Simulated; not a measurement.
# Al2BN3: what a guessed cell relaxes into, part 3 of 3

Where does this trial cell of Al2BN3 go when cell and atoms are let free?

DFT PBE, scalar-relativistic, plane waves, PAW.

**5. Final relaxation**

The end of the coarse run is made exact in the group found at a tolerance of 0.06 Å and reduced to its primitive cell.

input.yaml

```yaml
crystal:
  lattice:
    - [3.1127535695, 0.0, 0.0]
    - [-1.5563767847, 2.6957236669, 0.0]
    - [0.0, 0.0, 12.9078704704]
  atoms:
    - { symbol: Al, position: [0.3333333333, 0.6666666667, 0.5] }
    - { symbol: Al, position: [0.6666666667, 0.3333333333, 0.0] }
    - { symbol: Al, position: [0.6666666667, 0.3333333333, 0.3216758737] }
    - { symbol: Al, position: [0.6666666667, 0.3333333333, 0.6783241263] }
    - { symbol: B, position: [0.3333333333, 0.6666666667, 0.8331141135] }
    - { symbol: B, position: [0.3333333333, 0.6666666667, 0.1668858865] }
    - { symbol: "N", position: [0.3333333333, 0.6666666667, 0.0] }
    - { symbol: "N", position: [0.3333333333, 0.6666666667, 0.3234355982] }
    - { symbol: "N", position: [0.3333333333, 0.6666666667, 0.6765644018] }
    - { symbol: "N", position: [0.6666666667, 0.3333333333, 0.8356520484] }
    - { symbol: "N", position: [0.6666666667, 0.3333333333, 0.1643479516] }
    - { symbol: "N", position: [0.6666666667, 0.3333333333, 0.5] }
basis:
  ecutwfc: 420
kpoints:
  mp_grid: { grid: [12, 12, 2] }
hamiltonian:
  xc: pbe
scf:
  occupations: { method: gaussian, width: 0.02 }
output:
  forces: true
  stress: true
  eigenvalues: true
relax:
  adjacent_minimum: "off"
  f_tol: 0.01
  max_steps: 80
  cell: { stress_tol: 0.05 }
```

On the command line:

```bash
> dft run input.yaml --threads 1 --pin off --max-ram 2560MiB --backend cpu --events-out ev --progress --plain --runs-dir out
```

Log:

```text
Warning: RAYON_NUM_THREADS=1 ignored (pool sized by the plan → 1); use --threads N
Engine: dft, x86_64-unknown-linux-gnu
Pseudopotentials: kind: paw
Pseudopotential: Al, paw, valence charge 3, recommended cutoff 420 eV (normal), Al.paw
Pseudopotential: B, paw, valence charge 3, recommended cutoff 420 eV (normal), B.paw
Pseudopotential: N, paw, valence charge 5, recommended cutoff 420 eV (normal), N.paw
Functional definition: PBE
  parameter kappa = 0.804
  parameter beta = 0.06672455060314922
  exchange = pbe_x(kappa = kappa, mu = beta*pi^2/3)
  correlation = pbe_c(beta = beta)
Crystal: 12 atoms, lattice volume = 108.312 Å³
Basis set: ecut = 420 eV, 2095 PW (Γ), exchange–correlation on 48×48×180 points (8 copies of the dense FFT grid, shifted against one another)
Bands: 36, of which v1, the nominal top of the filled ones, is band 24 counted from 1 (23 counted from 0)
Symmetry: 12 space group operations
Space group: P-6m2 (ITA 187), of the structure as read, at distance tolerance 4.8e-5 Å
k-points: 38 of 288 (time reversal used)
Non-local potential: Al, projectors of the file, l = 0: 2, l = 1: 2, l = 2: 1
Non-local potential: B, projectors of the file, l = 0: 2, l = 1: 2, l = 2: 1
Non-local potential: N, projectors of the file, l = 0: 2, l = 1: 2, l = 2: 1
PAW form: soft (Blöchl's): semilocal exchange-correlation on the pseudo side does not see the compensation charge
PAW one-centre angular grid: Al, 110 points (default); XC on 64 Gauss nodes
PAW one-centre angular grid: B, 110 points (default); XC on 64 Gauss nodes
PAW one-centre angular grid: N, 110 points (default); XC on 64 Gauss nodes
Initial density: superposition of atomic densities (neutral atoms: chi_scale 0, normalization atom), corrected by the library's trained network
Initial wavefunctions: pseudopotential atomic-orbital guess
Functional: x = pbe(κ = 0.804, μ = 0.2195149727645171), c = pbe(β = 0.06672455060314922)
SCF iter   1: F=—  HF=-4773.122244 eV  |F-HF|=—  |Δ(HF+E_count)|=         —  Δρ=5.70e-3  dr2=7.30e-2  ethr=1.77e-3  ⟨swp⟩=6.7  Hψ=6746  notcnv=0  defer=21
preconditioner: auto → Resta (q_TF=auto, 2.382 Å⁻¹)  ε∞=4.5  [insulator: Δε(μ)=1.599 eV  Ē_g=13.210 eV  σ=0.020 eV  W_gap=1.00  n_scr=26 (ndim 8)  ℏωp=24.7 eV  f_vac=0.000  D(μ)=0.00/eV (n_scr^D=0)  ε∞_Penn≈4.5]
SCF iter   2: F=—  HF=-4773.111481 eV  |F-HF|=—  |Δ(HF+E_count)|=   1.08e-2  Δρ=2.40e-3  dr2=2.11e-2  ethr=1.52e-4  ⟨swp⟩=1.8  Hψ=1755  notcnv=0  defer=180
SCF iter   3: F=—  HF=-4773.108718 eV  |F-HF|=—  |Δ(HF+E_count)|=   2.76e-3  Δρ=5.97e-4  dr2=1.63e-3  ethr=4.41e-5  ⟨swp⟩=2.2  Hψ=1738  notcnv=0  defer=205
SCF iter   4: F=—  HF=-4773.108484 eV  |F-HF|=—  |Δ(HF+E_count)|=   2.34e-4  Δρ=1.81e-4  dr2=4.22e-5  ethr=3.39e-6  ⟨swp⟩=2.2  Hψ=1738  notcnv=0  defer=205
SCF iter   5: F=—  HF=-4773.108320 eV  |F-HF|=—  |Δ(HF+E_count)|=   1.64e-4  Δρ=5.98e-5  dr2=2.96e-6  ethr=8.79e-8  ⟨swp⟩=2.2  Hψ=2032  notcnv=0  defer=205
SCF iter   6: F=-4773.108320 eV  HF=-4773.108320 eV  |F-HF|=1.75e-9  |Δ(HF+E_count)|=   3.85e-7  Δρ=9.78e-6  dr2=9.23e-8  ethr=2.08e-10  ⟨swp⟩=9.7  Hψ=7442  notcnv=0
SCF 1 converged in 6 iterations: F = -4773.108320 eV  dr2 = 9.23e-8
relax step   1: F+E_penalty+E_count = -4773.10832010 eV  Δ(F+E_penalty+E_count) = +0.000e0 eV  max|allowed force component| = 1.228e-2 eV/Å  Δτ_max = 0.0000 Å  P = +0.081 GPa  Ω = 108.312 Å³  (6 SCF iters, dr2 threshold 1.00e-7 eV, accepted)
Crystal: 12 atoms, lattice volume = 108.320 Å³
Initial density: handed on by an earlier stage of this run
Initial wavefunctions: those handed on with the density
iter 1 solved again at ethr=2.76e-8 eV; its pass at ethr=3.10e-3 eV (dr2=1.32e-5 eV) is discarded
SCF iter   1: F=—  HF=-4773.108514 eV  |F-HF|=—  |Δ(HF+E_count)|=         —  Δρ=9.10e-5  dr2=1.33e-5  ethr=2.76e-8  ⟨swp⟩=2.8  Hψ=5105  notcnv=0
preconditioner: auto → Resta (q_TF=auto, 2.382 Å⁻¹)  ε∞=4.5  [insulator: Δε(μ)=1.598 eV  Ē_g=13.209 eV  σ=0.020 eV  W_gap=1.00  n_scr=26 (ndim 8)  ℏωp=24.7 eV  f_vac=0.000  D(μ)=0.00/eV (n_scr^D=0)  ε∞_Penn≈4.5]
SCF iter   2: F=—  HF=-4773.108357 eV  |F-HF|=—  |Δ(HF+E_count)|=   1.57e-4  Δρ=4.08e-5  dr2=3.99e-6  ethr=2.76e-8  ⟨swp⟩=2.0  Hψ=1958  notcnv=0
SCF iter   3: F=—  HF=-4773.108356 eV  |F-HF|=—  |Δ(HF+E_count)|=   8.08e-7  Δρ=8.08e-6  dr2=2.27e-7  ethr=8.31e-9  ⟨swp⟩=2.7  Hψ=1840  notcnv=0
iter 4 did not close the SCF: its close was put off for the readings that it lacked (scf_convergence_deferred on its scf_iter line)
SCF iter   4: F=-4773.108356 eV  HF=-4773.108356 eV  |F-HF|=1.17e-8  |Δ(HF+E_count)|=   4.25e-8  Δρ=3.25e-6  dr2=1.74e-8  ethr=4.73e-10  ⟨swp⟩=2.5  Hψ=1830  notcnv=0
iter 5 did not close the SCF: its close was put off for the readings that it lacked (scf_convergence_deferred on its scf_iter line)
SCF iter   5: F=-4773.108356 eV  HF=-4773.108356 eV  |F-HF|=5.18e-10  |Δ(HF+E_count)|=   2.68e-9  Δρ=1.03e-6  dr2=1.08e-9  ethr=3.62e-11  ⟨swp⟩=2.6  Hψ=2076  notcnv=0
SCF iter   6: F=-4773.108356 eV  HF=-4773.108356 eV  |F-HF|=3.64e-12  |Δ(HF+E_count)|=  1.15e-10  Δρ=1.79e-7  dr2=3.25e-11  ethr=2.25e-12  ⟨swp⟩=1.7  Hψ=3868  notcnv=0
SCF 2 converged in 6 iterations: F = -4773.108356 eV  dr2 = 3.25e-11
relax step   2: F+E_penalty+E_count = -4773.10835593 eV  Δ(F+E_penalty+E_count) = -3.583e-5 eV  max|allowed force component| = 8.426e-3 eV/Å  Δτ_max = 0.0004 Å  P = +0.044 GPa  Ω = 108.320 Å³  energy of the carried Pulay correction = -2.779e-5 eV  (6 SCF iters, dr2 threshold 1.05e-7 eV, accepted)
Crystal: 12 atoms, lattice volume = 108.308 Å³
iter 1 solved again at ethr=7.64e-7 eV; its pass at ethr=3.10e-3 eV (dr2=3.67e-4 eV) is discarded
SCF iter   1: F=—  HF=-4773.108796 eV  |F-HF|=—  |Δ(HF+E_count)|=         —  Δρ=4.39e-4  dr2=3.66e-4  ethr=7.64e-7  ⟨swp⟩=2.8  Hψ=5290  notcnv=0
preconditioner: auto → Resta (q_TF=auto, 2.382 Å⁻¹)  ε∞=4.5  [insulator: Δε(μ)=1.598 eV  Ē_g=13.208 eV  σ=0.020 eV  W_gap=1.00  n_scr=26 (ndim 8)  ℏωp=24.7 eV  f_vac=0.000  D(μ)=0.00/eV (n_scr^D=0)  ε∞_Penn≈4.5]
SCF iter   2: F=—  HF=-4773.108739 eV  |F-HF|=—  |Δ(HF+E_count)|=   5.64e-5  Δρ=1.87e-4  dr2=9.62e-5  ethr=7.62e-7  ⟨swp⟩=1.0  Hψ=1368  notcnv=0
SCF iter   3: F=—  HF=-4773.108583 eV  |F-HF|=—  |Δ(HF+E_count)|=   1.57e-4  Δρ=3.95e-5  dr2=5.86e-6  ethr=2.00e-7  ⟨swp⟩=2.2  Hψ=1791  notcnv=0
SCF iter   4: F=—  HF=-4773.108579 eV  |F-HF|=—  |Δ(HF+E_count)|=   3.49e-6  Δρ=1.49e-5  dr2=3.28e-7  ethr=1.22e-8  ⟨swp⟩=2.3  Hψ=1640  notcnv=0
iter 5 did not close the SCF: its close was put off for the readings that it lacked (scf_convergence_deferred on its scf_iter line)
SCF iter   5: F=-4773.108579 eV  HF=-4773.108579 eV  |F-HF|=3.86e-9  |Δ(HF+E_count)|=   6.62e-8  Δρ=3.04e-6  dr2=9.53e-9  ethr=6.84e-10  ⟨swp⟩=2.5  Hψ=2018  notcnv=0
SCF iter   6: F=-4773.108579 eV  HF=-4773.108579 eV  |F-HF|=9.09e-12  |Δ(HF+E_count)|=  6.36e-10  Δρ=7.60e-7  dr2=4.88e-10  ethr=1.98e-11  ⟨swp⟩=4.3  Hψ=5092  notcnv=0
SCF 3 converged in 6 iterations: F = -4773.108579 eV  dr2 = 4.88e-10
relax step   3: F+E_penalty+E_count = -4773.10857898 eV  Δ(F+E_penalty+E_count) = -2.231e-4 eV  max|allowed force component| = 1.251e-2 eV/Å  Δτ_max = 0.0016 Å  P = -0.039 GPa  Ω = 108.308 Å³  energy of the carried Pulay correction = +1.271e-5 eV  (6 SCF iters, dr2 threshold 6.97e-8 eV, accepted)
Crystal: 12 atoms, lattice volume = 108.296 Å³
Basis set: ecut = 420 eV, 2083 PW (Γ), exchange–correlation on 48×48×180 points (8 copies of the dense FFT grid, shifted against one another)
iter 1 solved again at ethr=5.70e-7 eV; its pass at ethr=3.10e-3 eV (dr2=2.74e-4 eV) is discarded
SCF iter   1: F=—  HF=-4773.108814 eV  |F-HF|=—  |Δ(HF+E_count)|=         —  Δρ=2.19e-4  dr2=2.78e-4  ethr=5.70e-7  ⟨swp⟩=2.0  Hψ=4413  notcnv=0
preconditioner: auto → Resta (q_TF=auto, 2.382 Å⁻¹)  ε∞=4.5  [insulator: Δε(μ)=1.605 eV  Ē_g=13.211 eV  σ=0.020 eV  W_gap=1.00  n_scr=26 (ndim 8)  ℏωp=24.7 eV  f_vac=0.000  D(μ)=0.00/eV (n_scr^D=0)  ε∞_Penn≈4.5]
SCF iter   2: F=—  HF=-4773.108779 eV  |F-HF|=—  |Δ(HF+E_count)|=   3.41e-5  Δρ=1.04e-4  dr2=9.59e-5  ethr=5.70e-7  ⟨swp⟩=1.0  Hψ=1368  notcnv=0
SCF iter   3: F=—  HF=-4773.108623 eV  |F-HF|=—  |Δ(HF+E_count)|=   1.56e-4  Δρ=2.83e-5  dr2=2.43e-6  ethr=2.00e-7  ⟨swp⟩=2.2  Hψ=1667  notcnv=0
SCF iter   4: F=—  HF=-4773.108621 eV  |F-HF|=—  |Δ(HF+E_count)|=   2.46e-6  Δρ=9.05e-6  dr2=8.78e-8  ethr=5.07e-9  ⟨swp⟩=2.5  Hψ=1909  notcnv=0
iter 5 did not close the SCF: its close was put off for the readings that it lacked (scf_convergence_deferred on its scf_iter line)
SCF iter   5: F=-4773.108621 eV  HF=-4773.108621 eV  |F-HF|=2.11e-10  |Δ(HF+E_count)|=   1.44e-8  Δρ=2.31e-6  dr2=3.92e-9  ethr=1.83e-10  ⟨swp⟩=2.3  Hψ=2008  notcnv=0
SCF iter   6: F=-4773.108621 eV  HF=-4773.108621 eV  |F-HF|=4.18e-11  |Δ(HF+E_count)|=  5.04e-10  Δρ=4.33e-7  dr2=2.34e-10  ethr=8.16e-12  ⟨swp⟩=4.3  Hψ=5577  notcnv=0
SCF 4 converged in 6 iterations: F = -4773.108621 eV  dr2 = 2.34e-10
relax step   4: F+E_penalty+E_count = -4773.10862098 eV  Δ(F+E_penalty+E_count) = -4.200e-5 eV  max|allowed force component| = 1.449e-2 eV/Å  Δτ_max = 0.0020 Å  P = -0.033 GPa  Ω = 108.296 Å³  energy of the carried Pulay correction = +5.260e-5 eV  (6 SCF iters, dr2 threshold 1.61e-8 eV, accepted)
Crystal: 12 atoms, lattice volume = 108.255 Å³
iter 1 solved again at ethr=9.21e-8 eV; its pass at ethr=3.10e-3 eV (dr2=4.42e-5 eV) is discarded
SCF iter   1: F=—  HF=-4773.108946 eV  |F-HF|=—  |Δ(HF+E_count)|=         —  Δρ=1.72e-4  dr2=4.79e-5  ethr=9.21e-8  ⟨swp⟩=2.8  Hψ=5341  notcnv=0
preconditioner: auto → Resta (q_TF=auto, 2.382 Å⁻¹)  ε∞=4.5  [insulator: Δε(μ)=1.610 eV  Ē_g=13.215 eV  σ=0.020 eV  W_gap=1.00  n_scr=26 (ndim 8)  ℏωp=24.7 eV  f_vac=0.000  D(μ)=0.00/eV (n_scr^D=0)  ε∞_Penn≈4.5]
SCF iter   2: F=—  HF=-4773.108803 eV  |F-HF|=—  |Δ(HF+E_count)|=   1.44e-4  Δρ=8.10e-5  dr2=1.27e-5  ethr=9.21e-8  ⟨swp⟩=2.4  Hψ=2095  notcnv=0
SCF iter   3: F=—  HF=-4773.108798 eV  |F-HF|=—  |Δ(HF+E_count)|=   4.42e-6  Δρ=1.16e-5  dr2=3.53e-7  ethr=2.64e-8  ⟨swp⟩=2.4  Hψ=1839  notcnv=0
SCF iter   4: F=—  HF=-4773.108798 eV  |F-HF|=—  |Δ(HF+E_count)|=   5.50e-8  Δρ=4.38e-6  dr2=2.30e-8  ethr=7.36e-10  ⟨swp⟩=2.4  Hψ=1993  notcnv=0
iter 5 did not close the SCF: its close was put off for the readings that it lacked (scf_convergence_deferred on its scf_iter line)
SCF iter   5: F=-4773.108798 eV  HF=-4773.108798 eV  |F-HF|=1.05e-9  |Δ(HF+E_count)|=   3.74e-9  Δρ=1.41e-6  dr2=2.38e-9  ethr=4.79e-11  ⟨swp⟩=2.0  Hψ=2010  notcnv=0
SCF iter   6: F=-4773.108798 eV  HF=-4773.108798 eV  |F-HF|=8.19e-12  |Δ(HF+E_count)|=  9.00e-11  Δρ=3.01e-7  dr2=8.21e-11  ethr=4.96e-12  ⟨swp⟩=3.5  Hψ=4875  notcnv=0
SCF 5 converged in 6 iterations: F = -4773.108798 eV  dr2 = 8.21e-11
relax step   5: F+E_penalty+E_count = -4773.10879804 eV  Δ(F+E_penalty+E_count) = -1.771e-4 eV  max|allowed force component| = 1.595e-3 eV/Å  Δτ_max = 0.0009 Å  P = +0.019 GPa  Ω = 108.255 Å³  energy of the carried Pulay correction = +1.965e-4 eV  (6 SCF iters, dr2 threshold 1.62e-8 eV, accepted)
Initial wavefunctions: pseudopotential atomic-orbital guess (no wavefunctions were taken with the density)
iter 1 solved again at ethr=6.29e-8 eV; its pass at ethr=3.10e-3 eV (dr2=3.02e-5 eV) is discarded
SCF iter   1: F=—  HF=-4773.108982 eV  |F-HF|=—  |Δ(HF+E_count)|=         —  Δρ=1.92e-5  dr2=9.62e-8  ethr=6.29e-8  ⟨swp⟩=3.5  Hψ=10939  notcnv=0
preconditioner: auto → Resta (q_TF=auto, 2.382 Å⁻¹)  ε∞=4.5  [insulator: Δε(μ)=1.608 eV  Ē_g=13.215 eV  σ=0.020 eV  W_gap=1.00  n_scr=26 (ndim 8)  ℏωp=24.7 eV  f_vac=0.000  D(μ)=0.00/eV (n_scr^D=0)  ε∞_Penn≈4.5]
SCF iter   2: F=—  HF=-4773.108844 eV  |F-HF|=—  |Δ(HF+E_count)|=   1.38e-4  Δρ=9.43e-6  dr2=2.57e-8  ethr=2.00e-10  ⟨swp⟩=3.0  Hψ=2585  notcnv=0
SCF iter   3: F=—  HF=-4773.108844 eV  |F-HF|=—  |Δ(HF+E_count)|=   2.99e-8  Δρ=5.97e-6  dr2=9.20e-9  ethr=5.35e-11  ⟨swp⟩=1.0  Hψ=1368  notcnv=0
iter 4 did not close the SCF: its close was put off for the readings that it lacked (scf_convergence_deferred on its scf_iter line)
SCF iter   4: F=-4773.108844 eV  HF=-4773.108844 eV  |F-HF|=1.82e-11  |Δ(HF+E_count)|=   2.25e-8  Δρ=3.62e-7  dr2=8.55e-11  ethr=1.92e-11  ⟨swp⟩=2.3  Hψ=2097  notcnv=0
iter 5 did not close the SCF: its close was put off for the readings that it lacked (scf_convergence_deferred on its scf_iter line)
SCF iter   5: F=-4773.108844 eV  HF=-4773.108844 eV  |F-HF|=6.37e-12  |Δ(HF+E_count)|=  5.00e-11  Δρ=7.59e-8  dr2=1.13e-11  ethr=1.00e-12  ⟨swp⟩=1.0  Hψ=1368  notcnv=0
iter 6 did not close the SCF: its close was put off for the readings that it lacked (scf_convergence_deferred on its scf_iter line)
SCF iter   6: F=-4773.108844 eV  HF=-4773.108844 eV  |F-HF|=1.82e-12  |Δ(HF+E_count)|=  3.64e-12  Δρ=3.47e-8  dr2=1.35e-12  ethr=1.00e-12  ⟨swp⟩=1.0  Hψ=1368  notcnv=0
iter 7 did not close the SCF: its close was put off for the readings that it lacked (scf_convergence_deferred on its scf_iter line)
SCF iter   7: F=-4773.108844 eV  HF=-4773.108844 eV  |F-HF|=0.00e0  |Δ(HF+E_count)|=  9.09e-13  Δρ=1.71e-8  dr2=2.29e-13  ethr=1.00e-12  ⟨swp⟩=1.0  Hψ=1368  notcnv=0
SCF iter   8: F=-4773.108844 eV  HF=-4773.108844 eV  |F-HF|=1.82e-12  |Δ(HF+E_count)|=  1.82e-12  Δρ=7.26e-9  dr2=3.71e-14  ethr=1.00e-12  ⟨swp⟩=1.0  Hψ=2888  notcnv=0
SCF 6 converged in 8 iterations: F = -4773.108844 eV  dr2 = 3.71e-14
relax step   6: F+E_penalty+E_count = -4773.10884400 eV  Δ(F+E_penalty+E_count) = -4.596e-5 eV  max|allowed force component| = 1.718e-3 eV/Å  Δτ_max = 0.0000 Å  P = +0.018 GPa  Ω = 108.255 Å³  stress off target by 3.97e-2 GPa  SCF on the basis re-selected at this cell (its energy is not comparable with the rows above)  (8 SCF iters)
basis re-selected at this cell: Δ(F+E_penalty+E_count) = -4.596e-5 eV, ΔP = -0.001 GPa vs the last step (what re-selecting the basis moved, of the pressure what is left beyond the Pulay correction that the steps carried, after the strain that the cell walked since its last selection, with what the two solves' SCF thresholds leave and, on support functions, any second-order correction that the steps lacked; it is no measure of the basis error at this ecutwfc). This SCF's stress stands 3.97e-2 GPa from its target on what of the cell is left free (relax.cell.stress_tol is 5.00e-2 GPa) and its largest allowed force component is 1.72e-3 eV/Å (relax.f_tol is 1.00e-2 eV/Å): within both
SCF converged after 8 iterations
Free energy (F): -4773.108844 eV
Harris-Foulkes:  -4773.108844 eV  (|F-HF|=1.82e-12)
Internal energy: -4773.108844 eV  (E = F + TS)
E sigma→0 (E₀):  -4773.108844 eV
Fermi energy:    10.187307 eV
--- Per-component energies (eV) ---
  E_band       = 105.301535
  E_kinetic    = 990.635715
  E_local      = -1288.922621  (includes V_loc(G=0)·N_el)
  E_nonlocal   = 335.133353
  E_hartree    = 431.589058
  E_xc         = -589.636131
  E_vxc        = -658.291069  (∫ρ·V_xc dr)
  E_paw        = -2792.178572  (= ΣΔE_a)
  E_vpaw       = -136.432531  (= ΣTr[D̂ρ^β])
  E_aug_tail   = 0.000572  (compensation charges beyond the density's cutoff)
  E_ewald      = -1859.730217
  E_smearing   = -0.000000  (= −TS)
  E_closure    = 0.000000  (closes the sum)
  Σ components = -4773.108844   (vs F -4773.108844, Δ=0.00e0)
--- Forces (eV/Å), atoms counted from 1 ---
  atom   1  Al    -0.00000000     0.00000000    -0.00000000
  atom   2  Al     0.00000000    -0.00000000     0.00000000
  atom   3  Al     0.00000000    -0.00000000     0.00171783
  atom   4  Al     0.00000000    -0.00000000    -0.00171783
  atom   5  B     -0.00000000     0.00000000     0.00060557
  atom   6  B     -0.00000000     0.00000000    -0.00060557
  atom   7  N      0.00000000    -0.00000000     0.00000000
  atom   8  N      0.00000000    -0.00000000    -0.00017105
  atom   9  N      0.00000000    -0.00000000     0.00017105
  atom  10  N      0.00000000    -0.00000000    -0.00136403
  atom  11  N      0.00000000     0.00000000     0.00136403
  atom  12  N      0.00000000     0.00000000    -0.00000000
  max |Σ_I F_I| component: 2.04e-16 eV/Å
--- Stress (GPa, compression-positive) ---
        0.039732       0.000000       0.000000
        0.000000       0.039732       0.000000
        0.000000       0.000000      -0.024839
  P = ⅓ Tr σ = 0.0182 GPa (0.182 kbar)
--- Band table (eV; the first three rows and the last of 38) ---
  k-point 0: bands = ["-8.4976", "-8.1644", "-7.3945", "-6.0244", "-5.9487", "-4.6107", "1.4505", "3.2155", "3.8004", "5.4579", "5.4579", "5.5965", "5.5965", "6.3421", "6.3421", "6.8646", "6.8646", "6.8838", "6.9950", "6.9950", "7.1618", "7.6121", "7.6121", "9.3835", "10.9912", "12.2525", "13.6412", "14.3224", "14.3224", "14.3966", "14.3966", "14.4180", "15.1506", "15.5343", "16.3400", "16.7123"]
  k-point 1: bands = ["-8.4148", "-8.3164", "-7.1105", "-6.6648", "-5.2970", "-4.8513", "1.9921", "2.1082", "5.0825", "5.4747", "5.4747", "5.4850", "5.5710", "5.5710", "6.3886", "6.3886", "6.7546", "6.7546", "7.0748", "7.0748", "7.6046", "7.6046", "8.3265", "8.7928", "11.2860", "11.9467", "13.9202", "14.3286", "14.3286", "14.3903", "14.3903", "14.6505", "14.9808", "15.1253", "16.2269", "17.1317"]
  k-point 2: bands = ["-8.4060", "-8.0768", "-7.3093", "-5.9632", "-5.8816", "-4.5794", "1.5511", "3.1906", "3.6291", "4.9758", "5.3081", "5.3202", "5.4547", "6.0040", "6.2488", "6.2628", "6.3904", "6.8186", "6.9799", "7.0400", "7.5902", "7.6408", "7.6825", "9.2606", "11.3462", "12.4324", "13.8081", "14.2730", "14.2836", "14.6260", "14.6912", "14.7033", "15.4289", "15.7885", "16.3403", "16.5717"]
  k-point 37: bands = ["-5.7426", "-5.6823", "-5.4256", "-5.3892", "-5.1726", "-4.5823", "0.6140", "1.4215", "1.6372", "1.7884", "2.4349", "3.0035", "3.0799", "3.3109", "3.7882", "3.8792", "5.0596", "5.2849", "5.7667", "5.9844", "6.3363", "6.4897", "8.0315", "8.5729", "13.4002", "14.7047", "15.4475", "15.5317", "15.7806", "15.8087", "15.9863", "16.3142", "16.7542", "16.8183", "17.1665", "17.4181"]
--- Relaxed structure (5 steps of the walk, 5 accepted, 1 SCFs on fresh bases) ---
  F+E_penalty+E_count = -4773.10884400 eV   max|allowed force component| = 1.718e-3 eV/Å   (the final SCF, on the basis selected at the relaxed cell)
  cell:  # Å, volume = 108.2548 Å³
    - [3.1153575649788405, -2.8891753615164286e-11, -7.819740746771521e-20]
    - [-1.5576787824643996, 2.697978793158152, 3.90987037332316e-20]
    - [-3.2426659681830537e-19, 9.724157376705129e-33, 12.879547899170621]
  atoms:
    - { symbol: Al, position: [0.33333333333333337, 0.6666666666666666, 0.5] }
    - { symbol: Al, position: [0.6666666666666666, 0.33333333333333326, 1.410860792857248e-21] }
    - { symbol: Al, position: [0.6666666666666666, 0.33333333333333326, 0.32153581867291725] }
    - { symbol: Al, position: [0.6666666666666666, 0.33333333333333326, 0.6784641813270829] }
    - { symbol: B, position: [0.33333333333333337, 0.6666666666666666, 0.8329064143293146] }
    - { symbol: B, position: [0.33333333333333337, 0.6666666666666666, 0.16709358567068544] }
    - { symbol: N, position: [0.33333333333333337, 0.6666666666666666, 1.410860792857249e-21] }
    - { symbol: N, position: [0.33333333333333337, 0.6666666666666666, 0.3232865041494198] }
    - { symbol: N, position: [0.33333333333333337, 0.6666666666666666, 0.6767134958505803] }
    - { symbol: N, position: [0.6666666666666666, 0.33333333333333326, 0.8356376021634676] }
    - { symbol: N, position: [0.6666666666666666, 0.33333333333333326, 0.1643623978365324] }
    - { symbol: N, position: [0.6666666666666666, 0.33333333333333326, 0.5] }
```

Run time: 39 s. Hardware: 1 thread of Intel Xeon 6975P-C (Granite Rapids), shared host; peak memory 0.46 GiB.

The steps of the relaxation:

| step | E - E(step 1) (eV/cell) | largest force component (eV/Å) | pressure (GPa) | volume (Å³) |
| --- | --- | --- | --- | --- |
| 1 | 0.0000 | 0.0123 | 0.08 | 108.31 |
| 2 | 0.0000 | 0.0084 | 0.04 | 108.32 |
| 3 | -0.0003 | 0.0125 | -0.04 | 108.31 |
| 4 | -0.0003 | 0.0145 | -0.03 | 108.30 |
| 5 | -0.0005 | 0.0016 | 0.02 | 108.25 |
| 6 | -0.0005 | 0.0017 | 0.02 | 108.25 |

Step 1 is the start. Step 6 repeats the geometry before it on a plane-wave basis chosen anew for that cell, so its energy need not be comparable with the rows above.

|  | before | after | change |
| --- | --- | --- | --- |
| a (Å) | 3.113 | 3.115 | +0.1 % |
| b (Å) | 3.113 | 3.115 | +0.1 % |
| c (Å) | 12.908 | 12.880 | -0.2 % |
| volume (Å³/atom) | 9.03 | 9.02 | -0.1 % |
| shortest distance (Å) | 1.797 | 1.799 | +0.1 % |
| space group (0.01 Å) | P-6m2 | P-6m2 | same |

Forces and stress were held to the start's 12 operations: a distortion of lower symmetry was not tested.

**6. Outcome**

The summary covers parts 1 to 3. Changes of volume or cell count from the first structure of part 1.

| quantity | value |
| --- | --- |
| symmetry at the end (tolerance 0.02 Å) | space group P-6m2 (No. 187) |
| conventional cell | a = 3.115 Å, b = 3.115 Å, c = 12.880 Å, α = 90.00°, β = 90.00°, γ = 120.00° |
| volume | 9.02 Å³/atom |
| energy over the elements (uncorrected; H, N, O, F and Cl as molecules) | -0.60 eV/atom |
| gap on the mesh | 1.61 eV |

**Reading.** The space group P-6m2 (No. 187) is kept, and the volume per atom shrinks by 22.5 % from the first guess. A negative formation energy is needed for stability but isn't enough; other structures and compounds were not set against it here. No finished test with a distortion of lower symmetry is shown, so the end may be a saddle point.
